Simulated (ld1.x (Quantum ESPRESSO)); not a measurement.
**Tungsten: generating and testing a TM potential**

Aim: build the potential from the settings below, then test how well it stands in for the atom: other configurations, scattering, ghost states and the plane-wave cutoff that it needs.

Program: ld1.x (Quantum ESPRESSO) 7.5. Reference atom: LDA (PW92), scalar-relativistic, spherical and spin-unpolarised. All values are calculated.

## Step 1: The atom and the settings

Typed settings, in words:

* element: tungsten (W, Z = 74)
* type: norm-conserving Troullier–Martins (Kleinman–Bylander form)
* frozen core: [Xe] 4f14
* valence charge: 6
* reference configuration: 5d4 6s1 6p0 (charge +1)
* partial waves: 6p (bound, empty): rc 2.35 bohr; 5d (bound): rc 1.65 bohr; 6s (bound): rc 1.95 bohr
* local potential: the s channel
* core correction: Bessel-smoothed model core inside 1.65 bohr

The nodes and maxima of the atom's own shells, from an earlier all-electron run, set the scale for the radii.

All-electron outer shells of the reference configuration (LDA (PW92), scalar-relativistic, ld1.x):

```tsv
shell	level (eV)	outermost node (bohr)	outermost maximum (bohr)
5p	-50.97	0.57	1.09
4f	-41.03	–	0.43
6s	-12.48	1.28	2.54
5d	-11.99	0.63	1.49
6p	-6.99	1.52	3.31
```

## Step 2: Generation

File W.in:

```
 &input
   title='W', zed=74., rel=1, dft='PW', iswitch=3,
   config='[Xe] 4f14 5d4 6s1 6p0',
   nld=3, rlderiv=2.55, eminld=-3.0, emaxld=5.0, deld=0.02
 /
 &inputp
   pseudotype=2, tm=.true., lloc=0,
   nlcc=.true., new_core_ps=.true., rcore=1.65,
   file_pseudopw='W.UPF', file_wfcaegen='ae.wfc', file_wfcncgen='nc.wfc', file_beta='beta', file_chi='chi'
 /
3
6P  2  1   0.00   0.00  2.35  2.35  0.0
5D  3  2   4.00   0.00  1.65  1.65  0.0
6S  1  0   1.00   0.00  1.95  1.95  0.0
 &test
   configts(1)='5d4 6s1 6p0'
 /
```

Command:

```console
$ ld1.x < W.in > W.out
```

What the program wrote to W.out (without the banner and most projector matrices):

```text
     Program LD1 v.7.5
     --------------------------- All-electron run ----------------------------

     W
     scalar relativistic calculation

     atomic number is 74.00
     dft =PW   lsd =0 sic =0 latt =0  beta=0.20 tr2=1.0E-14
     Exchange-correlation= PW
                           (   1   4   0   0   0   0   0)
     mesh =1273 r(mesh) =  99.08072 a.u. xmin = -7.00 dx = 0.01250
     1 Ry =  13.60569312 eV, c = 137.03599908

     n l     nl                  e(Ry)          e(Ha)          e(eV)
     1 0     1S 1( 2.00)     -5104.2840     -2552.1420    -69447.3224
     2 0     2S 1( 2.00)      -881.5347      -440.7673    -11993.8900
     2 1     2P 1( 6.00)      -771.2798      -385.6399    -10493.7969
     3 0     3S 1( 2.00)      -203.4145      -101.7073     -2767.5955
     3 1     3P 1( 6.00)      -170.7706       -85.3853     -2323.4522
     4 0     4S 1( 2.00)       -42.3559       -21.1780      -576.2817
     4 1     4P 1( 6.00)       -31.6438       -15.8219      -430.5362
     3 2     3D 1(10.00)      -133.1663       -66.5831     -1811.8192
     5 0     5S 1( 2.00)        -6.3847        -3.1924       -86.8683
     5 1     5P 1( 6.00)        -3.7460        -1.8730       -50.9670
     4 2     4D 1(10.00)       -18.0679        -9.0339      -245.8262
     4 3     4F 1(14.00)        -3.0158        -1.5079       -41.0320
     5 2     5D 1( 4.00)        -0.8816        -0.4408       -11.9953
     6 0     6S 1( 1.00)        -0.9171        -0.4586       -12.4783
     6 1     6P 1( 0.00)        -0.5139        -0.2569        -6.9919

     final scf error:  9.9E-15 reached in  26 iterations

     Etot =  -32265.518907 Ry,  -16132.759454 Ha, -438994.748703 eV

     Ekin =   35549.828743 Ry,   17774.914372 Ha,  483680.060453 eV
     Encl =  -79760.098177 Ry,  -39880.049088 Ha,-1085191.419253 eV
     Eh   =   12570.917600 Ry,    6285.458800 Ha,  171036.047143 eV
     Exc  =    -626.167073 Ry,    -313.083537 Ha,   -8519.437045 eV

     normalization and overlap integrals

     s(1S/1S) =  1.000000  <r> =   0.0184  <r2> =    0.0005  r(max) =   0.0115
     s(2S/2S) =  1.000000  <r> =   0.0776  <r2> =    0.0071  r(max) =   0.0661
     s(2P/2P) =  1.000000  <r> =   0.0695  <r2> =    0.0059  r(max) =   0.0541
     s(3S/3S) =  1.000000  <r> =   0.2012  <r2> =    0.0463  r(max) =   0.1865
     s(3P/3P) =  1.000000  <r> =   0.2014  <r2> =    0.0470  r(max) =   0.1842
     s(4S/4S) =  1.000000  <r> =   0.4498  <r2> =    0.2284  r(max) =   0.4204
     s(4P/4P) =  1.000000  <r> =   0.4783  <r2> =    0.2603  r(max) =   0.4419
     s(3D/3D) =  1.000000  <r> =   0.1824  <r2> =    0.0390  r(max) =   0.1490
     s(5S/5S) =  1.000000  <r> =   1.0664  <r2> =    1.2786  r(max) =   0.9593
     s(5P/5P) =  1.000000  <r> =   1.2488  <r2> =    1.7700  r(max) =   1.0870
     s(4D/4D) =  1.000000  <r> =   0.5116  <r2> =    0.3034  r(max) =   0.4531
     s(4F/4F) =  1.000000  <r> =   0.6077  <r2> =    0.4644  r(max) =   0.4257
     s(5D/5D) =  1.000000  <r> =   1.9648  <r2> =    4.6077  r(max) =   1.4858
     s(6S/6S) =  1.000000  <r> =   2.9406  <r2> =    9.7443  r(max) =   2.5432
     s(6P/6P) =  1.000000  <r> =   3.8556  <r2> =   16.8210  r(max) =   3.3066

     ------------------------ End of All-electron run ------------------------

     --------------------- Generating NC pseudopotential ---------------------

      Generating local pot.: lloc=0, matching radius rcloc =   1.9500

      Computing core charge for nlcc:

       r > 1.66 : true rho core
      Core charge pseudized with two Bessel functions
      Integrated core pseudo-charge :  14.12

      Wfc   6P  rcut= 2.330  Using Troullier-Martins method

      Wfc   5D  rcut= 1.642  Using Troullier-Martins method

     ------------------- End of pseudopotential generation -------------------

     [... the all-electron block is printed once more ...]


     Computing logarithmic derivative in   2.55922
     Computing logarithmic derivative in   2.55922
     Computing the partial wave expansion
       no projector for channel:   0
     R is outside the sphere for l=    1 j= 0.00
     R is outside the sphere for l=    2 j= 0.00

     ---------------------- Testing the pseudopotential ----------------------

     W
     scalar relativistic calculation

     atomic number is 74.00   valence charge is  6.00
     dft =PW   lsd =0 sic =0 latt =0  beta=0.20 tr2=1.0E-14
     mesh =1273 r(mesh) =  99.08072 xmin = -7.00 dx = 0.01250

     n l     nl             e AE (Ry)        e PS (Ry)    De AE-PS (Ry)
     3 2     5D   1( 4.00)       -0.88164       -0.88164       -0.00001
     1 0     6S   1( 1.00)       -0.91714       -0.91714       -0.00000
     2 1     6P   1( 0.00)       -0.51389       -0.51389       -0.00000

     eps = 3.0E-15  iter = 14

     Etot =  -32265.518907 Ry,  -16132.759454 Ha, -438994.748703 eV
     Etotps =   -36.956060 Ry,     -18.478030 Ha,    -502.812810 eV

     Ekin =      13.572862 Ry,       6.786431 Ha,     184.668192 eV
     Encl =     -17.094899 Ry,      -8.547449 Ha,    -232.587948 eV
     Ehrt =      10.508811 Ry,       5.254406 Ha,     142.979662 eV
     Ecxc =     -27.427900 Ry,     -13.713950 Ha,    -373.175593 eV
     (Ecc =     -22.421018 Ry,     -11.210509 Ha,    -305.053496 eV)
     Epseu=     -16.514934 Ry,      -8.257467 Ha,    -224.697123 eV

     ---------------------- End of pseudopotential test ----------------------
```

Run time: 2.2 s. Hardware: 1 thread of Neoverse-V1, shared host. (Generation and the later configuration tests together.)

Partial waves on a coarse radial grid (AE all-electron, PS pseudo):

```csv
r (bohr),5d AE,5d PS
0.118,0.2226,0.0022
0.235,-0.0790,0.0165
0.353,-0.3250,0.0529
0.470,-0.2819,0.1156
0.588,-0.0862,0.2043
0.705,0.1399,0.3107
0.822,0.3419,0.4243
0.940,0.5024,0.5335
1.058,0.6182,0.6263
1.175,0.6943,0.6951
1.292,0.7394,0.7390
1.410,0.7605,0.7604
1.528,0.7634,0.7634
1.645,0.7532,0.7532
1.763,0.7335,0.7335
1.880,0.7076,0.7076
1.998,0.6772,0.6772
2.115,0.6445,0.6445
2.232,0.6104,0.6104
2.350,0.5755,0.5755
2.468,0.5409,0.5409
2.585,0.5071,0.5071
2.702,0.4742,0.4742
2.820,0.4423,0.4423
2.938,0.4117,0.4117
3.055,0.3828,0.3828
```

(Continued in part 2 of 2.)
